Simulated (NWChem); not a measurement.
```tsv
	SMILES	formula	geometry optimised at
A	F[SiH](F)F	SiHF3	PBE0/def2-SVP
B	O[Si](F)(Cl)Cl	SiHOCl2F	PBE-D3(BJ)/def2-SVP
C	CCB(Cl)Cl	C2H5BCl2	PBE0/def2-SVP
D	[OH][Mg][Cl]	MgHOCl	PBE0-D3(BJ)/def2-TZVP
```

Rank by dipole moment, lowest first, as NWChem gives it at TPSS/3-21G. Flexible species stand in one conformer each, which need not be the lowest.

A (1.53 D), C (1.97 D), B (2.58 D), D (3.86 D)
